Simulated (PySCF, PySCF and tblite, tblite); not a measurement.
**C₁₇H₁₇NS₂: conformers and averaged spectra**

Which conformers does C₁₇H₁₇NS₂ (`Cc1ccc(-c2cc(C)c(-c3sc(C)cc3C)s2)nc1`) populate, and what do their averaged NMR parameters look like?

Programs: PySCF 2.14.0 with density-fitted response routines of our own, and tblite 0.8.0. All values are computed, except where a source is named. Atoms count from 0 throughout.

## 1. The starting structure

37 atoms, charge 0, multiplicity 1; geometry from: MMFF94s geometry.

Bonds of the start (Å): C0–C1 1.51, C0–H20 1.09, C0–H21 1.09, C0–H22 1.10, C10–C15 1.39, C10–S11 1.71, C12–C13 1.48, C12–C14 1.37, C13–H29 1.09, C13–H30 1.10, C13–H31 1.10, C14–C15 1.44, C14–H32 1.09, C15–C16 1.49, C16–H33 1.10, C16–H34 1.09, C16–H35 1.10, C19–H36 1.07, C1–C19 1.40, C1–C2 1.37, C2–C3 1.40, C2–H23 1.09, C3–C4 1.41, C3–H24 1.07 and more.

## 2. GFN2-xTB relaxation, conformer 1

Job settings and geometry (Å):

```
{"job": {"xc": "GFN2-xTB", "basis": "xTB", "kind": "relax"}, "charge": 0, "multiplicity": 1}
C      6.852300    -0.461700    -1.215500
C      5.378200    -0.331000    -0.931000
C      4.436500    -0.441000    -1.926100
C      3.074300    -0.275000    -1.630400
C      2.703700    -0.019700    -0.298400
C      1.308400     0.166500     0.143400
C      0.872800     0.564500     1.395600
C     -0.548700     0.648100     1.522100
C     -1.262400     1.044600     2.767400
C     -1.165900     0.297700     0.327300
C     -2.574700     0.245600     0.039800
S     -3.395000     1.639500    -0.511200
C     -4.890800     0.821800    -0.580700
C     -6.103500     1.540100    -1.047400
C     -4.763100    -0.485900    -0.194400
C     -3.421000    -0.841000     0.189100
C     -3.005900    -2.197100     0.646900
S     -0.029200    -0.118400    -0.885700
N      3.623600     0.104800     0.691700
C      4.932300    -0.051900     0.365200
H      7.379200    -0.859700    -0.348200
H      7.016200    -1.135200    -2.054700
H      7.267600     0.529900    -1.448300
H      4.716700    -0.642900    -2.957400
H      2.343200    -0.359900    -2.412900
H      1.550900     0.784500     2.213100
H     -1.816400     1.984700     2.609000
H     -0.564100     1.209000     3.593400
H     -1.972500     0.272100     3.074900
H     -5.978600     1.917000    -2.058100
H     -6.321000     2.388100    -0.385400
H     -6.981100     0.879100    -1.036000
H     -5.595400    -1.186000    -0.175800
H     -2.528200    -2.145000     1.636300
H     -3.868100    -2.865100     0.723300
H     -2.299200    -2.646400    -0.064300
H      5.616600     0.061400     1.185700
```

On the command line:

```console
OMP_NUM_THREADS=1 python ens_run.py task.json out
```

The driver reads the study from task.json and runs its stages one after another.

Log:

```text
step      E/eV     max force
  0   -1482.45195    2.043
  1   -1482.60208    0.703
  2   -1482.63312    0.259
  3   -1482.64568    0.199
  4   -1482.65656    0.196
  5   -1482.66263    0.160
  6   -1482.66746    0.134
  7   -1482.67195    0.127
  8   -1482.67634    0.125
  9   -1482.67972    0.089
 10   -1482.68209    0.080
 11   -1482.68374    0.071
 12   -1482.68489    0.080
 13   -1482.68562    0.047
 14   -1482.68612    0.050
 15   -1482.68657    0.057
 16   -1482.68697    0.040
 17   -1482.68727    0.026
 18   -1482.68727    0.026
 19   -1482.68738    0.020
 20   -1482.68758    0.022
 21   -1482.68766    0.026
 22   -1482.68785    0.027
 23   -1482.68797    0.020
 24   -1482.68810    0.029
 25   -1482.68823    0.028
 26   -1482.68837    0.024
 27   -1482.68849    0.020
 28   -1482.68861    0.019
 29   -1482.68873    0.024
 30   -1482.68886    0.025
 31   -1482.68898    0.024
 32   -1482.68910    0.023
 33   -1482.68924    0.028
 34   -1482.68943    0.031
 35   -1482.68966    0.032
 36   -1482.68991    0.033
 37   -1482.69013    0.024
 38   -1482.69030    0.024
 39   -1482.69043    0.021
 40   -1482.69054    0.023
 41   -1482.69064    0.018
 42   -1482.69076    0.024
 43   -1482.69090    0.027
 44   -1482.69107    0.030
 45   -1482.69124    0.033
 46   -1482.69141    0.027
 47   -1482.69158    0.025
 48   -1482.69174    0.026
 49   -1482.69189    0.031
 50   -1482.69203    0.026
 51   -1482.69216    0.019
 52   -1482.69228    0.018
 53   -1482.69240    0.025
 54   -1482.69252    0.025
 55   -1482.69264    0.026
 56   -1482.69277    0.026
 57   -1482.69288    0.023
 58   -1482.69301    0.026
 59   -1482.69317    0.032
 60   -1482.69338    0.030
 61   -1482.69364    0.028
 62   -1482.69388    0.027
 63   -1482.69409    0.028
 64   -1482.69431    0.028
 65   -1482.69455    0.031
 66   -1482.69480    0.027
 67   -1482.69500    0.022
 68   -1482.69514    0.020
 69   -1482.69527    0.023
 70   -1482.69545    0.026
 71   -1482.69566    0.033
 72   -1482.69591    0.033
 73   -1482.69619    0.038
 74   -1482.69655    0.046
 75   -1482.69704    0.055
 76   -1482.69767    0.059
 77   -1482.69838    0.061
 78   -1482.69910    0.060
 79   -1482.69957    0.070
 80   -1482.70037    0.058
 81   -1482.70103    0.050
 82   -1482.70246    0.068
 83   -1482.70313    0.065
 84   -1482.70450    0.083
 85   -1482.70601    0.067
 86   -1482.70725    0.091
 87   -1482.70886    0.088
 88   -1482.71056    0.139
 89   -1482.71332    0.117
 90   -1482.71736    0.114
 91   -1482.72063    0.136
 92   -1482.72528    0.125
 93   -1482.72322    0.335
 94   -1482.73048    0.123
 95   -1482.73280    0.097
 96   -1482.73806    0.134
 97   -1482.74192    0.146
 98   -1482.74678    0.093
 99   -1482.74943    0.103
100   -1482.75142    0.089
101   -1482.75309    0.087
102   -1482.75517    0.085
103   -1482.75711    0.082
104   -1482.75870    0.070
105   -1482.76091    0.080
106   -1482.76246    0.073
107   -1482.76406    0.078
108   -1482.76573    0.087
109   -1482.76724    0.080
110   -1482.76848    0.077
111   -1482.76953    0.055
112   -1482.77071    0.057
113   -1482.77150    0.053
114   -1482.77260    0.052
115   -1482.77345    0.044
116   -1482.77419    0.037
117   -1482.77475    0.040
118   -1482.77522    0.045
119   -1482.77567    0.047
120   -1482.77616    0.042
121   -1482.77669    0.041
122   -1482.77722    0.048
123   -1482.77772    0.042
124   -1482.77821    0.039
125   -1482.77869    0.038
126   -1482.77909    0.033
127   -1482.77937    0.029
128   -1482.77959    0.030
129   -1482.77983    0.025
130   -1482.78011    0.029
131   -1482.78042    0.035
132   -1482.78074    0.038
133   -1482.78108    0.034
134   -1482.78144    0.031
135   -1482.78181    0.033
136   -1482.78214    0.039
137   -1482.78247    0.034
138   -1482.78284    0.034
139   -1482.78326    0.033
140   -1482.78366    0.035
141   -1482.78403    0.034
142   -1482.78440    0.034
143   -1482.78477    0.029
144   -1482.78510    0.026
145   -1482.78536    0.024
146   -1482.78562    0.027
147   -1482.78591    0.034
148   -1482.78625    0.036
149   -1482.78659    0.039
150   -1482.78693    0.033
151   -1482.78731    0.044
152   -1482.78778    0.043
153   -1482.78832    0.046
154   -1482.78895    0.049
155   -1482.78961    0.061
156   -1482.79044    0.071
157   -1482.79131    0.055
158   -1482.79240    0.057
159   -1482.79323    0.057
160   -1482.79436    0.060
161   -1482.79522    0.069
162   -1482.79639    0.055
163   -1482.79730    0.057
164   -1482.79859    0.065
165   -1482.79972    0.073
166   -1482.80105    0.068
167   -1482.80214    0.094
168   -1482.80374    0.071
169   -1482.80524    0.089
170   -1482.80666    0.096
171   -1482.80837    0.078
172   -1482.80973    0.067
173   -1482.81102    0.067
174   -1482.81189    0.068
175   -1482.81208    0.078
176   -1482.81313    0.047
177   -1482.81368    0.050
178   -1482.81444    0.056
179   -1482.81499    0.050
180   -1482.81569    0.042
181   -1482.81634    0.037
182   -1482.81692    0.040
183   -1482.81743    0.043
184   -1482.81794    0.054
185   -1482.81858    0.047
186   -1482.81929    0.050
187   -1482.82003    0.062
188   -1482.82054    0.053
189   -1482.82120    0.045
190   -1482.82174    0.045
191   -1482.82229    0.049
192   -1482.82293    0.051
193   -1482.82378    0.059
194   -1482.82425    0.108
195   -1482.82519    0.104
196   -1482.82600    0.074
197   -1482.82698    0.048
198   -1482.82780    0.042
199   -1482.82871    0.047
200   -1482.82949    0.051
201   -1482.83024    0.045
202   -1482.83105    0.054
203   -1482.83144    0.078
204   -1482.83258    0.063
205   -1482.83330    0.053
206   -1482.83437    0.049
207   -1482.83483    0.057
208   -1482.83563    0.046
209   -1482.83620    0.036
210   -1482.83666    0.039
211   -1482.83711    0.041
212   -1482.83756    0.036
213   -1482.83802    0.033
214   -1482.83839    0.036
215   -1482.83885    0.041
216   -1482.83936    0.042
217   -1482.84004    0.050
218   -1482.84085    0.065
219   -1482.84124    0.072
220   -1482.84211    0.066
221   -1482.84269    0.060
222   -1482.84421    0.058
223   -1482.84485    0.050
224   -1482.84561    0.047
225   -1482.84608    0.037
226   -1482.84648    0.030
227   -1482.84681    0.032
228   -1482.84704    0.029
229   -1482.84724    0.025
230   -1482.84745    0.024
231   -1482.84768    0.020
232   -1482.84784    0.024
233   -1482.84800    0.026
234   -1482.84815    0.025
235   -1482.84833    0.024
236   -1482.84850    0.024
237   -1482.84869    0.023
238   -1482.84891    0.030
239   -1482.84920    0.036
240   -1482.84952    0.037
241   -1482.84981    0.035
242   -1482.85005    0.027
243   -1482.85026    0.027
244   -1482.85051    0.027
245   -1482.85073    0.027
246   -1482.85089    0.022
247   -1482.85105    0.022
248   -1482.85128    0.029
249   -1482.85154    0.036
250   -1482.85179    0.033
251   -1482.85197    0.022
252   -1482.85215    0.026
253   -1482.85233    0.035
254   -1482.85254    0.034
255   -1482.85272    0.023
256   -1482.85285    0.017
257   -1482.85298    0.020
258   -1482.85312    0.026
259   -1482.85328    0.024
260   -1482.85343    0.020
261   -1482.85357    0.020
262   -1482.85372    0.021
263   -1482.85387    0.020
264   -1482.85401    0.020
265   -1482.85414    0.020
266   -1482.85426    0.021
267   -1482.85437    0.023
268   -1482.85447    0.018
269   -1482.85456    0.017
270   -1482.85463    0.018
271   -1482.85472    0.016
272   -1482.85482    0.020
273   -1482.85494    0.019
274   -1482.85507    0.019
275   -1482.85520    0.024
276   -1482.85534    0.021
277   -1482.85546    0.022
278   -1482.85557    0.019
279   -1482.85565    0.016
280   -1482.85572    0.017
281   -1482.85579    0.016
282   -1482.85586    0.015
283   -1482.85592    0.013
284   -1482.85598    0.015
285   -1482.85605    0.013
286   -1482.85612    0.012
287   -1482.85618    0.015
288   -1482.85625    0.016
289   -1482.85631    0.014
290   -1482.85636    0.013
291   -1482.85641    0.012
292   -1482.85645    0.011
293   -1482.85650    0.013
294   -1482.85655    0.013
295   -1482.85659    0.013
296   -1482.85664    0.013
297   -1482.85669    0.013
298   -1482.85673    0.012
299   -1482.85677    0.013
300   -1482.85680    0.015
301   -1482.85683    0.012
302   -1482.85687    0.012
303   -1482.85690    0.013
304   -1482.85693    0.010
305   -1482.85696    0.011
306   -1482.85699    0.011
307   -1482.85703    0.012
308   -1482.85706    0.010
309   -1482.85710    0.010
310   -1482.85713    0.011
311   -1482.85716    0.011
312   -1482.85719    0.011
313   -1482.85723    0.011
314   -1482.85726    0.012
315   -1482.85730    0.012
316   -1482.85735    0.013
317   -1482.85739    0.011
318   -1482.85743    0.012
319   -1482.85747    0.013
320   -1482.85752    0.013
321   -1482.85756    0.012
322   -1482.85760    0.013
323   -1482.85764    0.011
324   -1482.85768    0.011
325   -1482.85773    0.013
326   -1482.85778    0.014
327   -1482.85783    0.018
328   -1482.85788    0.016
329   -1482.85794    0.012
330   -1482.85800    0.015
331   -1482.85807    0.015
332   -1482.85812    0.014
333   -1482.85816    0.012
334   -1482.85818    0.009
335   -1482.85821    0.009
336   -1482.85823    0.009
337   -1482.85825    0.009
338   -1482.85828    0.009
339   -1482.85830    0.009
340   -1482.85832    0.009
341   -1482.85834    0.009
342   -1482.85835    0.008
343   -1482.85837    0.008
344   -1482.85839    0.009
345   -1482.85841    0.008
346   -1482.85843    0.008
347   -1482.85844    0.009
348   -1482.85846    0.008
349   -1482.85848    0.007
350   -1482.85849    0.006
351   -1482.85850    0.006
352   -1482.85851    0.006
353   -1482.85852    0.006
354   -1482.85852    0.004
355   -1482.85853    0.005
356   -1482.85854    0.004
357   -1482.85854    0.004
358   -1482.85855    0.004
359   -1482.85855    0.005
360   -1482.85856    0.005
361   -1482.85856    0.004
362   -1482.85857    0.004
363   -1482.85858    0.005
364   -1482.85858    0.005
365   -1482.85859    0.005
366   -1482.85859    0.004
367   -1482.85860    0.004
368   -1482.85861    0.005
369   -1482.85861    0.004
370   -1482.85862    0.006
371   -1482.85863    0.006
372   -1482.85863    0.005
373   -1482.85864    0.004
374   -1482.85865    0.005
375   -1482.85865    0.006
376   -1482.85866    0.006
377   -1482.85867    0.006
378   -1482.85867    0.004
379   -1482.85868    0.006
380   -1482.85869    0.006
381   -1482.85870    0.006
382   -1482.85871    0.005
383   -1482.85872    0.005
384   -1482.85872    0.006
385   -1482.85873    0.006
386   -1482.85874    0.004
387   -1482.85874    0.004
```

Run time: 7.9 s. Hardware: 1 thread of Arm Neoverse V2, shared host.

Relaxing gained 0.407 eV and moved the atoms by 1.48 Å on average (rms).

## 3. GFN2-xTB relaxation, conformer 2

Job settings and geometry (Å):

```
{"job": {"xc": "GFN2-xTB", "basis": "xTB", "kind": "relax"}, "charge": 0, "multiplicity": 1}
C     -6.699300    -1.122800    -0.912600
C     -5.321700    -0.674600    -0.596300
C     -5.027700     0.053800     0.566700
C     -3.721600     0.425700     0.840500
C     -2.710000     0.018200    -0.012400
C     -1.309900     0.382400     0.214800
C     -0.787000     1.517000     0.821400
C      0.653000     1.532000     0.897000
C      1.444800     2.641800     1.488900
C      1.170600     0.374100     0.337200
C      2.560700     0.009900     0.210900
S      3.440100    -0.493400     1.594700
C      4.866700    -0.723400     0.698000
C      6.114200    -1.204700     1.360200
C      4.678100    -0.412900    -0.640900
C      3.341300     0.012700    -0.922000
C      2.878800     0.405100    -2.296100
S     -0.041500    -0.675600    -0.262600
N     -2.958000    -0.701300    -1.130700
C     -4.236900    -1.039600    -1.382600
H     -7.446500    -0.392900    -0.534300
H     -6.851200    -1.194800    -1.993400
H     -6.902200    -2.087600    -0.445500
H     -5.840400     0.344300     1.240800
H     -3.498200     0.991200     1.748900
H     -1.419400     2.317300     1.204600
H      0.818300     3.536800     1.639000
H      2.268200     2.930700     0.835400
H      1.847400     2.349500     2.458400
H      5.950400    -2.184300     1.828600
H      6.431400    -0.500400     2.141500
H      6.930400    -1.298600     0.649400
H      5.464900    -0.505400    -1.387200
H      2.314400     1.335600    -2.258900
H      3.727700     0.554900    -2.980200
H      2.242600    -0.377500    -2.726000
H     -4.384700    -1.633000    -2.294400
```

Log:

```text
step      E/eV     max force
  0   -1482.41320    1.655
  1   -1482.55704    0.701
  2   -1482.58593    0.263
  3   -1482.60118    0.214
  4   -1482.61106    0.190
  5   -1482.61777    0.141
  6   -1482.62300    0.164
  7   -1482.62786    0.155
  8   -1482.63181    0.111
  9   -1482.63496    0.095
 10   -1482.63755    0.100
 11   -1482.63960    0.088
 12   -1482.64101    0.058
 13   -1482.64201    0.054
 14   -1482.64294    0.078
 15   -1482.64398    0.085
 16   -1482.64502    0.063
 17   -1482.64586    0.054
 18   -1482.64649    0.043
 19   -1482.64710    0.067
 20   -1482.64783    0.071
 21   -1482.64873    0.060
 22   -1482.64971    0.064
 23   -1482.65061    0.066
 24   -1482.65141    0.064
 25   -1482.65220    0.072
 26   -1482.65307    0.075
 27   -1482.65410    0.075
 28   -1482.65537    0.070
 29   -1482.65689    0.075
 30   -1482.65859    0.077
 31   -1482.66039    0.078
 32   -1482.66227    0.086
 33   -1482.66436    0.079
 34   -1482.66700    0.102
 35   -1482.67040    0.150
 36   -1482.67466    0.171
 37   -1482.67945    0.146
 38   -1482.68432    0.142
 39   -1482.68867    0.121
 40   -1482.69183    0.182
 41   -1482.69442    0.161
 42   -1482.69738    0.118
 43   -1482.70130    0.095
 44   -1482.70444    0.133
 45   -1482.70837    0.167
 46   -1482.71113    0.121
 47   -1482.71407    0.097
 48   -1482.71678    0.117
 49   -1482.71972    0.173
 50   -1482.72230    0.151
 51   -1482.72411    0.108
 52   -1482.72545    0.076
 53   -1482.72651    0.055
 54   -1482.72758    0.054
 55   -1482.72824    0.044
 56   -1482.72911    0.055
 57   -1482.72995    0.057
 58   -1482.73097    0.071
 59   -1482.73197    0.066
 60   -1482.73297    0.061
 61   -1482.73397    0.065
 62   -1482.73495    0.062
 63   -1482.73587    0.052
 64   -1482.73675    0.057
 65   -1482.73766    0.061
 66   -1482.73867    0.060
 67   -1482.73970    0.057
 68   -1482.74063    0.057
 69   -1482.74151    0.064
 70   -1482.74244    0.069
 71   -1482.74347    0.060
 72   -1482.74450    0.054
 73   -1482.74546    0.062
 74   -1482.74641    0.076
 75   -1482.74750    0.075
 76   -1482.74878    0.071
 77   -1482.75007    0.067
 78   -1482.75119    0.073
 79   -1482.75210    0.069
 80   -1482.75295    0.052
 81   -1482.75373    0.051
 82   -1482.75439    0.044
 83   -1482.75497    0.040
 84   -1482.75564    0.039
 85   -1482.75564    0.039
 86   -1482.75593    0.031
 87   -1482.75651    0.032
 88   -1482.75673    0.031
 89   -1482.75724    0.038
 90   -1482.75758    0.033
 91   -1482.75797    0.039
 92   -1482.75834    0.032
 93   -1482.75871    0.034
 94   -1482.75907    0.031
 95   -1482.75942    0.035
 96   -1482.75976    0.031
 97   -1482.76006    0.029
 98   -1482.76032    0.033
 99   -1482.76059    0.031
100   -1482.76086    0.027
101   -1482.76110    0.029
102   -1482.76129    0.027
103   -1482.76146    0.021
104   -1482.76163    0.027
105   -1482.76180    0.032
106   -1482.76196    0.034
107   -1482.76216    0.032
108   -1482.76245    0.036
109   -1482.76282    0.035
110   -1482.76321    0.037
111   -1482.76358    0.042
112   -1482.76395    0.041
113   -1482.76436    0.049
114   -1482.76478    0.039
115   -1482.76513    0.035
116   -1482.76544    0.036
117   -1482.76578    0.040
118   -1482.76622    0.049
119   -1482.76673    0.051
120   -1482.76728    0.069
121   -1482.76785    0.072
122   -1482.76847    0.060
123   -1482.76914    0.051
124   -1482.76983    0.055
125   -1482.77053    0.067
126   -1482.77126    0.064
127   -1482.77204    0.050
128   -1482.77280    0.047
129   -1482.77352    0.058
130   -1482.77426    0.057
131   -1482.77500    0.074
132   -1482.77579    0.065
133   -1482.77659    0.050
134   -1482.77727    0.041
135   -1482.77769    0.052
136   -1482.77830    0.050
137   -1482.77876    0.051
138   -1482.77923    0.041
139   -1482.77970    0.044
140   -1482.78021    0.051
141   -1482.78064    0.039
142   -1482.78102    0.050
143   -1482.78143    0.044
144   -1482.78199    0.045
145   -1482.78238    0.037
146   -1482.78279    0.035
147   -1482.78313    0.035
148   -1482.78347    0.036
149   -1482.78377    0.039
150   -1482.78402    0.027
151   -1482.78423    0.026
152   -1482.78446    0.026
153   -1482.78477    0.034
154   -1482.78519    0.041
155   -1482.78570    0.043
156   -1482.78625    0.042
157   -1482.78677    0.040
158   -1482.78726    0.048
159   -1482.78780    0.049
160   -1482.78840    0.043
161   -1482.78900    0.044
162   -1482.78954    0.056
163   -1482.79013    0.049
164   -1482.79082    0.047
165   -1482.79161    0.040
166   -1482.79217    0.043
167   -1482.79269    0.044
168   -1482.79316    0.043
169   -1482.79372    0.041
170   -1482.79430    0.045
171   -1482.79490    0.045
172   -1482.79548    0.044
173   -1482.79612    0.047
174   -1482.79676    0.057
175   -1482.79746    0.057
176   -1482.79816    0.050
177   -1482.79902    0.047
178   -1482.79966    0.051
179   -1482.80037    0.053
180   -1482.80087    0.042
181   -1482.80134    0.039
182   -1482.80174    0.040
183   -1482.80209    0.048
184   -1482.80246    0.041
185   -1482.80289    0.036
186   -1482.80337    0.038
187   -1482.80382    0.042
188   -1482.80427    0.035
189   -1482.80467    0.038
190   -1482.80505    0.030
191   -1482.80539    0.029
192   -1482.80566    0.031
193   -1482.80593    0.050
194   -1482.80620    0.036
195   -1482.80655    0.033
196   -1482.80678    0.035
197   -1482.80706    0.034
198   -1482.80739    0.043
199   -1482.80781    0.040
200   -1482.80822    0.032
201   -1482.80859    0.042
202   -1482.80896    0.046
203   -1482.80940    0.056
204   -1482.80991    0.061
205   -1482.81046    0.045
206   -1482.81105    0.048
207   -1482.81147    0.044
208   -1482.81210    0.042
209   -1482.81267    0.046
210   -1482.81319    0.040
211   -1482.81369    0.049
212   -1482.81419    0.055
213   -1482.81478    0.051
214   -1482.81534    0.048
215   -1482.81596    0.039
216   -1482.81632    0.044
217   -1482.81705    0.047
218   -1482.81746    0.041
219   -1482.81775    0.040
220   -1482.81805    0.033
221   -1482.81832    0.038
222   -1482.81851    0.032
223   -1482.81869    0.028
224   -1482.81889    0.024
225   -1482.81902    0.023
226   -1482.81917    0.021
227   -1482.81929    0.019
228   -1482.81941    0.019
229   -1482.81952    0.021
230   -1482.81962    0.022
231   -1482.81973    0.021
232   -1482.81987    0.022
233   -1482.82006    0.024
234   -1482.82028    0.032
235   -1482.82049    0.034
236   -1482.82067    0.026
237   -1482.82084    0.025
238   -1482.82100    0.024
239   -1482.82115    0.022
240   -1482.82128    0.030
241   -1482.82143    0.023
242   -1482.82163    0.024
243   -1482.82181    0.022
244   -1482.82198    0.021
245   -1482.82213    0.022
246   -1482.82228    0.021
247   -1482.82242    0.024
248   -1482.82256    0.024
249   -1482.82271    0.027
250   -1482.82288    0.033
251   -1482.82307    0.032
252   -1482.82329    0.026
253   -1482.82344    0.023
254   -1482.82355    0.019
255   -1482.82365    0.017
256   -1482.82374    0.016
257   -1482.82381    0.012
258   -1482.82385    0.011
259   -1482.82388    0.014
260   -1482.82391    0.010
261   -1482.82394    0.010
262   -1482.82395    0.008
263   -1482.82396    0.007
264   -1482.82398    0.006
265   -1482.82399    0.008
266   -1482.82401    0.007
267   -1482.82402    0.006
268   -1482.82403    0.005
269   -1482.82404    0.005
270   -1482.82405    0.006
271   -1482.82406    0.004
272   -1482.82406    0.004
```

Run time: 5.6 s. Hardware: 1 thread of Arm Neoverse V2, shared host.

Gain 0.411 eV; displacement 1.19 Å root mean square.

(Part 1 of 2 ends here.)
